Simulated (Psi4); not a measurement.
# wB97M-V/def2-SVPD (core potential) run of [SnH5]− (SMILES [H][Sn-]([H])([H])([H])[H]), part 2 of 2

Psi4 1.11.

**3. The distorted shape**

File h5sn.xyz:

```xyz
6
H5Sn
Sn    -0.023310    -0.015966     2.266556
H     -0.043830    -0.020846     4.151926
H      0.020250     0.010720    -1.888030
H      1.759020    -0.003776     2.284996
H     -0.926230     1.521414     2.262716
H     -0.904710    -1.564316     2.252516
```

File job.py:

```python
import psi4

psi4.set_memory(1600000000)
psi4.set_num_threads(1)
psi4.set_output_file('output.dat', False)

with open('h5sn.xyz') as f:
    atoms = ''.join(f.readlines()[2:])
mol = psi4.geometry('-1 1\n' + atoms + 'symmetry c1')

options = {'reference': 'rks', 'puream': True, 'e_convergence': 1e-09, 'd_convergence': 1e-08, 'scf_type': 'pk', 'dft_radial_points': 99, 'dft_spherical_points': 590}
psi4.set_options(options)

e_tot = psi4.energy("wb97m-v/def2-SVPD")
print(f'total energy {e_tot:.8f} hartree = {e_tot * 27.211386:.5f} eV')
for k, v in sorted(psi4.core.scalar_variables().items()):
    print(f'{k:45s} {v:18.10f}')
```

On the command line:

```sh
$ python job.py
```

output.dat:

```text
Psi4 1.11 release

   => Loading Basis Set <=

    Name: DEF2-SVPD
    Role: ORBITAL
    Keyword: BASIS

    !!!  WARNING: ECP capability is in beta. Please check occupations closely.  !!!

         ---------------------------------------------------------
                                   SCF
                              RKS Reference
                        1 Threads,   1525 MiB Core
         ---------------------------------------------------------

  ==> Geometry <==

    Molecular point group: c1
    Full point group: C1

    Geometry (in Angstrom), charge = -1, multiplicity = 1:

       Center              X                  Y                   Z               Mass
    ------------   -----------------  -----------------  -----------------  -----------------
         SN          -0.000169797436    -0.000185736616     0.018299856141   119.902201630000
         H           -0.020689797436    -0.005065736616     1.903669856141     1.007825032230
         H            0.043390202564     0.026500263384    -4.136286143859     1.007825032230
         H            1.782160202564     0.012004263384     0.036739856141     1.007825032230
         H           -0.903089797436     1.537194263384     0.014459856141     1.007825032230
         H           -0.881569797436    -1.548535736616     0.004259856141     1.007825032230

  Running in c1 symmetry.

  Rotational constants: A =      1.75508  B =      0.65499  C =      0.65476 [cm^-1]
  Rotational constants: A =  52616.02638  B =  19635.96356  C =  19629.23935 [MHz]
  Nuclear repulsion =   30.136477788672618

  Charge       = -1
  Multiplicity = 1
  Electrons    = 28
  Nalpha       = 14
  Nbeta        = 14

  ==> Algorithm <==

  SCF Algorithm Type is PK.
  DIIS enabled.
  MOM disabled.
  Fractional occupation disabled.
  Guess Type is SAD.
  Energy threshold   = 1.00e-09
  Density threshold  = 1.00e-08
  Integral threshold = 1.00e-12

  ==> Primary Basis <==

  Basis Set: DEF2-SVPD
    Blend: DEF2-SVPD
    Number of shells: 32
    Number of basis functions: 72
    Number of Cartesian functions: 75
    Spherical Harmonics?: true
    Max angular momentum: 2

  Core potential: DEF2-SVPD
    Number of shells: 4
    Number of ECP primitives: 18
    Number of ECP core electrons: 28
    Max angular momentum: 3

  ==> DFT Potential <==

   => LibXC <=

    Version 7.1.2

   => Composite Functional: WB97M-V <=

    wB97M-V Hyb-GGA Exchange-Correlation Functional

    Deriv               =              1
    GGA                 =           TRUE
    Meta                =           TRUE

    Exchange Hybrid     =           TRUE
    MP2 Hybrid          =          FALSE

   => Exchange-Correlation Functionals <=

    1.0000   wB97M-V exchange-correlation functional

   => Exact (HF) Exchange <=

    0.8500            HF,LR [omega = 0.3000]
    0.1500               HF

   => LibXC Density Thresholds  <==

    XC_HYB_MGGA_XC_WB97M_V:  1.00E-13

   => VV10 Non-Local Parameters <=

    VV10 B              =     6.0000E+00
    VV10 C              =     1.0000E-02

   => Molecular Quadrature <=

    Radial Scheme          =       TREUTLER
    Pruning Scheme         =           NONE
    Nuclear Scheme         =       TREUTLER

    Blocking Scheme        =         OCTREE
    BS radius alpha        =              1
    Pruning alpha          =              1
    Radial Points          =             99
    Spherical Points       =            590
    Total Points           =         338345
    Total Blocks           =           2512
    Max Points             =            256
    Max Functions          =             72
    Weights Tolerance      =       1.00E-15

  ==> Integral Setup <==

  Using in-core PK algorithm.
   Calculation information:
      Number of atoms:                   6
      Number of AO shells:              32
      Number of primitives:             55
      Number of atomic orbitals:        75
      Number of basis functions:        72

      Integral cutoff                 1.00e-12
      Number of threads:                 1

  Performing in-core PK
  Using 10363518 doubles for integral storage.
  We computed 134424 shell quartets total.
  Whereas there are 139656 unique shell quartets.

  Computing range-separated integrals for PK
  We computed 134424 wK shell quartets total.
  Whereas there are 139656 wK unique shell quartets.

  ==> DiskJK: Disk-Based J/K Matrices <==

    J tasked:                  Yes
    K tasked:                  Yes
    wK tasked:                 Yes
    Omega:               3.000E-01
    Memory [MiB]:              205
    Schwarz Cutoff:          1E-12

  Cached 50.0% of DFT collocation blocks in 0.779 [GiB].

  Minimum eigenvalue in the overlap matrix is 1.6911853608E-03.
  Reciprocal condition number of the overlap matrix is 2.9505620035E-04.
    Using symmetric orthogonalization.

  ==> Pre-Iterations <==

  SCF Guess: Superposition of Atomic Densities via on-the-fly atomic UHF (no occupation information).

   -------------------------
    Irrep   Nso     Nmo
   -------------------------
     A         72      72
   -------------------------
    Total      72      72
   -------------------------

  ==> Iterations <==

                        Total Energy        Delta E     RMS |[F,P]|

   @RKS iter SAD:  -215.44337243914990   -2.15443e+02   0.00000e+00
   @RKS iter   1:  -216.59352813681272   -1.15016e+00   8.78500e-03 ADIIS/DIIS
   @RKS iter   2:  -216.87861491529429   -2.85087e-01   7.10857e-03 ADIIS/DIIS
   @RKS iter   3:  -217.05561311833213   -1.76998e-01   1.14170e-03 ADIIS/DIIS
   @RKS iter   4:  -217.06693269401183   -1.13196e-02   2.74186e-04 ADIIS/DIIS
   @RKS iter   5:  -217.06793417432192   -1.00148e-03   9.74579e-05 DIIS
   @RKS iter   6:  -217.06836606409567   -4.31890e-04   4.09657e-05 DIIS
   @RKS iter   7:  -217.06847443469681   -1.08371e-04   1.45730e-05 DIIS
   @RKS iter   8:  -217.06848855537964   -1.41207e-05   2.82080e-06 DIIS
   @RKS iter   9:  -217.06848882952596   -2.74146e-07   5.37788e-07 DIIS
   @RKS iter  10:  -217.06848884097059   -1.14446e-08   9.29057e-08 DIIS
   @RKS iter  11:  -217.06848884112372   -1.53136e-10   1.95313e-08 DIIS
   @RKS iter  12:  -217.06848884113100   -7.27596e-12   5.64533e-09 DIIS
  Energy and wave function converged.

  ==> Post-Iterations <==

   Electrons on quadrature grid:
      Ntotal   =   27.9999996281 ; deviation = -3.719e-07

    Orbital Energies [Eh]
    ---------------------

    Doubly Occupied:

       1A     -5.127872     2A     -3.458198     3A     -3.457305
       4A     -3.457297     5A     -1.015137     6A     -1.014408
       7A     -1.014394     8A     -1.011499     9A     -1.011492
      10A     -0.484144    11A     -0.289100    12A     -0.288890
      13A     -0.225860    14A     -0.035171

    Virtual:

      15A      0.134430    16A      0.188395    17A      0.199215
      18A      0.199359    19A      0.242104    20A      0.242138
      21A      0.266031    22A      0.290726    23A      0.290848
      24A      0.306044    25A      0.347026    26A      0.347099
      27A      0.398755    28A      0.411732    29A      0.420168
      30A      0.420244    31A      0.427251    32A      0.453259
      33A      0.453314    34A      0.489705    35A      0.489875
      36A      0.492310    37A      0.530575    38A      0.530636
      39A      0.541717    40A      0.551854    41A      0.643276
      42A      0.675367    43A      0.675455    44A      0.734085
      45A      0.734328    46A      0.817411    47A      0.817582
      48A      0.861791    49A      0.950859    50A      1.056533
      51A      1.056777    52A      1.085739    53A      1.140320
      54A      1.831937    55A      1.841170    56A      1.841239
      57A      1.859083    58A      1.903835    59A      1.904036
      60A      1.919531    61A      1.966906    62A      1.966956
      63A      2.003804    64A      2.003927    65A      2.029028
      66A      2.089081    67A      2.190600    68A      2.191111
      69A     15.462123    70A     15.864216    71A     15.865643
      72A     52.364614

    Final Occupation by Irrep:
              A
    DOCC [    14 ]
    NA   [    14 ]
    NB   [    14 ]

  @RKS Final Energy:  -217.06848884113100

   => Energetics <=

    Nuclear Repulsion Energy =             30.1364777886726181
    One-Electron Energy =                -442.7387877499526212
    Two-Electron Energy =                 208.8451909304820902
    DFT Exchange-Correlation Energy =     -13.4189657893298406
    Empirical Dispersion Energy =           0.0000000000000000
    VV10 Nonlocal Energy =                  0.1075959789967463
    Total Energy =                       -217.0684888411309998

Computation Completed

Properties will be evaluated at   0.000000,   0.000000,   0.000000 [a0]

Properties computed using the SCF density matrix

 Multipole Moments:

 ------------------------------------------------------------------------------------
     Multipole            Electronic (a.u.)      Nuclear  (a.u.)        Total (a.u.)
 ------------------------------------------------------------------------------------

 L = 1.  Multiply by 2.5417464519 to convert [e a0] to [Debye]
 Dipole X            :         -0.0798605            0.0311152           -0.0487452
 Dipole Y            :         -0.0678256            0.0340361           -0.0337896
 Dipole Z            :          8.1083807           -3.3534322            4.7549486
 Magnitude           :                                                    4.7553185

 ------------------------------------------------------------------------------------

	total time  =         76 seconds =       1.27 minutes
```

Standard output:

```text
total energy -217.06848884 hartree = -5906.73444 eV
CURRENT ENERGY                                   -217.0684888411
CURRENT REFERENCE ENERGY                         -217.0684888411
DD SOLVATION ENERGY                                 0.0000000000
DFT FUNCTIONAL TOTAL ENERGY                      -217.0684888411
DFT TOTAL ENERGY                                 -217.0684888411
DFT VV10 ENERGY                                     0.1075959790
DFT XC ENERGY                                     -13.4189657893
GRID ELECTRONS ALPHA                               13.9999998140
GRID ELECTRONS BETA                                13.9999998140
GRID ELECTRONS TOTAL                               27.9999996281
NUCLEAR REPULSION ENERGY                           30.1364777887
ONE-ELECTRON ENERGY                              -442.7387877500
PCM POLARIZATION ENERGY                             0.0000000000
PE ENERGY                                           0.0000000000
SCF ITERATION ENERGY                             -217.0684888411
SCF ITERATIONS                                     12.0000000000
SCF TOTAL ENERGY                                 -217.0684888411
TWO-ELECTRON ENERGY                               208.8451909305
XC GRID RADIAL POINTS                              99.0000000000
XC GRID SPHERICAL POINTS                          590.0000000000
XC GRID TOTAL POINTS                           338345.0000000000
```

It took 78 s on 1 thread of Intel Xeon Platinum 8488C (Sapphire Rapids), shared host; peak memory 1.1 GiB.

**4. Outcome**

This closing draws on all 2 parts.

At wB97M-V/def2-SVPD (core potential):

| quantity | value |
| --- | --- |
| first shape: total energy | -217.14617 Eh |
| first shape: HOMO energy | -2.34 eV |
| first shape: LUMO energy | 4.80 eV |
| first shape: HOMO–LUMO gap (to an unbound level, set by the basis) | 7.14 eV |
| distorted shape: total energy | -217.06849 Eh |
| distorted shape: HOMO energy | -0.96 eV |
| distorted shape: LUMO energy | 3.66 eV |
| distorted shape: HOMO–LUMO gap (to an unbound level, set by the basis) | 4.62 eV |
| energy change with the Sn1–H3 bond stretched from 1.889 to 4.155 Å | 2.114 eV |

With the Sn1–H3 bond stretched from 1.889 to 4.155 Å the energy rises by 2.11 eV (204 kJ/mol). The first shape isn't relaxed at this level, so the change isn't measured from a minimum.
